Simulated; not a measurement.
# C2H4Se: vertical and adiabatic energies of changing the electron count

A script is to give vertical and adiabatic energies of changing the electron count; the system is C2H4Se. SMILES: C1C[Se]1.

Computed with an electronic-structure code, driven from Python. Level of theory: r2SCAN/def2-SVP.

## (1) The structure

Bond lengths: C1–C2 1.425 Å, C1–Se3 1.904 Å, C2–Se3 1.976 Å, C1–H4 1.118 Å, C1–H5 1.160 Å, C2–H6 1.123 Å, C2–H7 1.133 Å. Angles: C1–C2–Se3 65.8°, C1–C2–H6 116.3°, C1–C2–H7 114.4°, Se3–C2–H6 114.8°, Se3–C2–H7 114.9°, H6–C2–H7 119.2°, C2–C1–Se3 71.2°, C2–C1–H4 113.7°, C2–C1–H5 113.9°, Se3–C1–H4 117.4°, Se3–C1–H5 114.2°, H4–C1–H5 117.8°, C1–Se3–C2 43.1°.

The script holds or builds the structure itself.

## (2) The code

Contents of c2h4se_adiabatic.py:

```python
import itertools

import dft as az
from ase.data import atomic_numbers, covalent_radii
import numpy as np

geometry_ang = [
    ("C", (-0.565, -0.1109, -0.4099)),
    ("C", (0.6115, 0.204, 0.3305)),
    ("Se", (-0.2098, -1.5277, 0.811)),
    ("H", (-0.3751, -0.3071, -1.4941)),
    ("H", (-1.484, 0.5398, -0.13)),
    ("H", (0.51, 1.0062, 1.1098)),
    ("H", (1.5737, 0.1276, -0.2631)),
]
mol = az.Crystal.molecule()
for symbol, xyz in geometry_ang:
    mol = mol.atom(symbol, xyz)

job = mol.calculation()
job = job.basis(gaussian="def2-SVP").functional("r2SCAN")
symbols = [site.symbol for site in mol.cartesian_sites]
start = np.array([site.position_ang for site in mol.cartesian_sites], dtype=float)
data = job.relax(force_tolerance=0.01).run().report
end = np.array(data["positions_ang"])

minimum = az.Crystal.molecule()
for symbol, place in zip(symbols, end):
    minimum = minimum.atom(symbol, place.tolist())
ion = (
    minimum.calculation()
    .basis(gaussian="def2-SVP")
    .functional("r2SCAN")
    .charge(1)
    .spin("collinear", total=1)
)
vertical = ion.run().report
settled = ion.relax(force_tolerance=0.01, max_steps=80).run().report
print(f"vertical ionisation energy   {vertical['free_energy_ev'] - data['free_energy_ev']:.3f} eV")
print(f"adiabatic, no zero point     {settled['free_energy_ev'] - data['free_energy_ev']:.3f} eV")
print(f"relaxation energy of the ion {vertical['free_energy_ev'] - settled['free_energy_ev']:.3f} eV")
ionised = np.array(settled["positions_ang"])
radius = [covalent_radii[atomic_numbers[s]] for s in symbols]
span = lambda where, i, j: np.linalg.norm(where[i] - where[j])
bonded = [(i, j) for i, j in itertools.combinations(range(len(symbols)), 2) if min(span(end, i, j), span(ionised, i, j)) < 1.2 * (radius[i] + radius[j])]
print("pair        before    after (A)")
for i, j in bonded:
    print(f"{symbols[i]}{i}-{symbols[j]}{j}".ljust(10), f"{span(end, i, j):8.4f} {span(ionised, i, j):8.4f}")
for first, second in list(itertools.combinations(bonded, 2)):
    shared = set(first) & set(second)
    if shared and symbols[(j := shared.pop())] != "H":
        i, k = sorted((set(first) | set(second)) - {j})
        u, v = ionised[i] - ionised[j], ionised[k] - ionised[j]
        angle = np.degrees(np.arccos(np.clip(u @ v / np.linalg.norm(u) / np.linalg.norm(v), -1, 1)))
        print(f"final angle {symbols[i]}{i}-{symbols[j]}{j}-{symbols[k]}{k}: {angle:.2f} deg")
```

## (3) The calls as engine input

The engine receives this input (first run):

```yaml
crystal:
  periodic: [false, false, false]
  atoms:
    - { symbol: C, position_ang: [-0.565, -0.1109, -0.4099] }
    - { symbol: C, position_ang: [0.6115, 0.204, 0.3305] }
    - { symbol: Se, position_ang: [-0.2098, -1.5277, 0.811] }
    - { symbol: H, position_ang: [-0.3751, -0.3071, -1.4941] }
    - { symbol: H, position_ang: [-1.484, 0.5398, -0.13] }
    - { symbol: H, position_ang: [0.51, 1.0062, 1.1098] }
    - { symbol: H, position_ang: [1.5737, 0.1276, -0.2631] }
basis:
  gaussian:
    orbitals: def2-SVP
hamiltonian:
  xc: r2scan
relax:
  f_tol: 0.01
```

## (4) Launch

Started as:

```
$ python c2h4se_adiabatic.py
```

The log of the run:

```text
vertical ionisation energy   8.542 eV
adiabatic, no zero point     8.503 eV
relaxation energy of the ion 0.039 eV
pair        before    after (A)
C0-C1        1.4736   1.4629
C0-Se2       1.9715   1.9850
C0-H3        1.0947   1.0984
C0-H4        1.0947   1.0984
C1-Se2       1.9715   1.9850
C1-H5        1.0947   1.0984
C1-H6        1.0947   1.0984
final angle C1-C0-Se2: 68.38 deg
final angle C1-C0-H3: 120.15 deg
final angle C1-C0-H4: 120.15 deg
final angle C0-C1-Se2: 68.38 deg
final angle C0-C1-H5: 120.15 deg
final angle C0-C1-H6: 120.15 deg
final angle Se2-C0-H3: 110.92 deg
final angle Se2-C0-H4: 110.92 deg
final angle C0-Se2-C1: 43.24 deg
final angle H3-C0-H4: 115.28 deg
final angle Se2-C1-H5: 110.92 deg
final angle Se2-C1-H6: 110.92 deg
final angle H5-C1-H6: 115.28 deg
```

Run time: 74 s. Hardware: 1 thread of Arm Neoverse V1, shared host; peak memory 0.28 GiB.

## (5) What changed from run to run

The engine's inputs for the other runs:

Run 2, against run 1:

```diff
@@ -4,7 +4,7 @@
-    - { symbol: C, position_ang: [-0.565, -0.1109, -0.4099] }
-    - { symbol: C, position_ang: [0.6115, 0.204, 0.3305] }
-    - { symbol: Se, position_ang: [-0.2098, -1.5277, 0.811] }
-    - { symbol: H, position_ang: [-0.3751, -0.3071, -1.4941] }
-    - { symbol: H, position_ang: [-1.484, 0.5398, -0.13] }
-    - { symbol: H, position_ang: [0.51, 1.0062, 1.1098] }
-    - { symbol: H, position_ang: [1.5737, 0.1276, -0.2631] }
+    - { symbol: C, position_ang: [-0.590086844739687, -0.05506753377415307, -0.4465166167887579] }
+    - { symbol: C, position_ang: [0.6300882913502116, 0.22163316643846917, 0.3320843802814511] }
+    - { symbol: Se, position_ang: [-0.1730968973281795, -1.513479779724965, 0.8128697738626299] }
+    - { symbol: H, position_ang: [-0.4861300112671384, -0.3319000899957221, -1.5004914760064847] }
+    - { symbol: H, position_ang: [-1.502571831020421, 0.49828591265606115, -0.20263446048151487] }
+    - { symbol: H, position_ang: [0.5833605692030464, 0.9712983300970189, 1.1284079416577384] }
+    - { symbol: H, position_ang: [1.5997367238021682, 0.14112999430329073, -0.16951954252506202] }
@@ -16,2 +16,4 @@
-relax:
-  f_tol: 0.01
+magnetization:
+  spin_polarized: true
+  initial_magnetization: 1.0
+total_charge: 1.0
```

Run 3, against run 1:

```diff
@@ -4,7 +4,7 @@
-    - { symbol: C, position_ang: [-0.565, -0.1109, -0.4099] }
-    - { symbol: C, position_ang: [0.6115, 0.204, 0.3305] }
-    - { symbol: Se, position_ang: [-0.2098, -1.5277, 0.811] }
-    - { symbol: H, position_ang: [-0.3751, -0.3071, -1.4941] }
-    - { symbol: H, position_ang: [-1.484, 0.5398, -0.13] }
-    - { symbol: H, position_ang: [0.51, 1.0062, 1.1098] }
-    - { symbol: H, position_ang: [1.5737, 0.1276, -0.2631] }
+    - { symbol: C, position_ang: [-0.590086844739687, -0.05506753377415307, -0.4465166167887579] }
+    - { symbol: C, position_ang: [0.6300882913502116, 0.22163316643846917, 0.3320843802814511] }
+    - { symbol: Se, position_ang: [-0.1730968973281795, -1.513479779724965, 0.8128697738626299] }
+    - { symbol: H, position_ang: [-0.4861300112671384, -0.3319000899957221, -1.5004914760064847] }
+    - { symbol: H, position_ang: [-1.502571831020421, 0.49828591265606115, -0.20263446048151487] }
+    - { symbol: H, position_ang: [0.5833605692030464, 0.9712983300970189, 1.1284079416577384] }
+    - { symbol: H, position_ang: [1.5997367238021682, 0.14112999430329073, -0.16951954252506202] }
@@ -15,0 +16,4 @@
+magnetization:
+  spin_polarized: true
+  initial_magnetization: 1.0
+total_charge: 1.0
@@ -17,0 +22 @@
+  max_steps: 80
```

## (6) What each run gave

One row for each of the 3 runs:

```tsv
run	kind of run	system	unpaired or total moment	energy (eV)	<S²>	SCF cycles in all	CPU time (s)
1	relaxation	C2H4Se	not set	-67477.1007	0.00	60	23
2	single point	C2H4Se, charge +1	1	-67468.5587	0.76	18	6.9
3	relaxation	C2H4Se, charge +1	1	-67468.5977	0.76	62	43
```

Totals carry meaning only in balanced differences at one level of theory.

## (7) How the relaxation of run 1 went

The steps of the relaxation:

| step | energy from step 1 (eV) | largest force component (eV/Å) |
| --- | --- | --- |
| 1 | 0.0000 | 2.6942 |
| 2 | -0.2495 | 0.9000 |
| 3 | -0.2761 | 0.1811 |
| 4 | -0.2788 | 0.0183 |
| 5 | -0.2788 | 0.0028 |

Step 1 is the start.

Before: Bond lengths: C1–C2 1.425 Å, C1–Se3 1.904 Å, C2–Se3 1.976 Å, C1–H4 1.118 Å, C1–H5 1.160 Å, C2–H6 1.123 Å, C2–H7 1.133 Å. Angles: C1–C2–Se3 65.8°, C1–C2–H6 116.3°, C1–C2–H7 114.4°, Se3–C2–H6 114.8°, Se3–C2–H7 114.9°, H6–C2–H7 119.2°, C2–C1–Se3 71.2°, C2–C1–H4 113.7°, C2–C1–H5 113.9°, Se3–C1–H4 117.4°, Se3–C1–H5 114.2°, H4–C1–H5 117.8°, C1–Se3–C2 43.1°.

After: Bond lengths: C1–C2 1.474 Å, C1–Se3 1.972 Å, C2–Se3 1.972 Å, C1–H4 1.095 Å, C1–H5 1.095 Å, C2–H6 1.095 Å, C2–H7 1.095 Å. Angles: C1–C2–Se3 68.1°, C1–C2–H6 118.5°, C1–C2–H7 118.5°, Se3–C2–H6 114.1°, Se3–C2–H7 114.1°, H6–C2–H7 114.9°, C2–C1–Se3 68.1°, C2–C1–H4 118.5°, C2–C1–H5 118.5°, Se3–C1–H4 114.1°, Se3–C1–H5 114.1°, H4–C1–H5 114.9°, C1–Se3–C2 43.9°.

## (8) Path of the relaxation of run 3

Relaxation path:

| step | energy from step 1 (eV) | largest force component (eV/Å) |
| --- | --- | --- |
| 1 | 0.0000 | 0.4297 |
| 2 | -0.0265 | 0.3457 |
| 3 | -0.0387 | 0.0806 |
| 4 | -0.0389 | 0.0232 |
| 5 | -0.0390 | 0.0010 |

Step 1 is the start.

Before: Bond lengths: C1–C2 1.474 Å, C1–Se3 1.972 Å, C2–Se3 1.972 Å, C1–H4 1.095 Å, C1–H5 1.095 Å, C2–H6 1.095 Å, C2–H7 1.095 Å. Angles: C1–C2–Se3 68.1°, C1–C2–H6 118.5°, C1–C2–H7 118.5°, Se3–C2–H6 114.1°, Se3–C2–H7 114.1°, H6–C2–H7 114.9°, C2–C1–Se3 68.1°, C2–C1–H4 118.5°, C2–C1–H5 118.5°, Se3–C1–H4 114.1°, Se3–C1–H5 114.1°, H4–C1–H5 114.9°, C1–Se3–C2 43.9°.

After: Bond lengths: C1–C2 1.463 Å, C1–Se3 1.985 Å, C2–Se3 1.985 Å, C1–H4 1.098 Å, C1–H5 1.098 Å, C2–H6 1.098 Å, C2–H7 1.098 Å. Angles: C1–C2–Se3 68.4°, C1–C2–H6 120.1°, C1–C2–H7 120.1°, Se3–C2–H6 110.9°, Se3–C2–H7 110.9°, H6–C2–H7 115.3°, C2–C1–Se3 68.4°, C2–C1–H4 120.1°, C2–C1–H5 120.1°, Se3–C1–H4 110.9°, Se3–C1–H5 110.9°, H4–C1–H5 115.3°, C1–Se3–C2 43.2°.

## (9) Results

| quantity | value |
| --- | --- |
| vertical ionisation energy | 8.542 eV |
| adiabatic ionisation energy, no zero point | 8.503 eV |
| runs compared | 3 |

**Reading.** The ionisation energy is a difference of two total energies at the neutral geometry; letting the ion relax lowers it by 0.04 eV. The dearest, run 3, took some 6.2 times as long as run 2. Run 1: The relaxation took 4 moves; the largest shift is 0.114 Å, of atom 4 (H). Run 3: The relaxation took 4 moves; the largest shift is 0.041 Å. The energies are electronic: no zero-point or thermal terms, and the basis set is short of its limit. The product may relax into another structure. Each relaxation finds its nearest minimum, which needn't be the lowest.
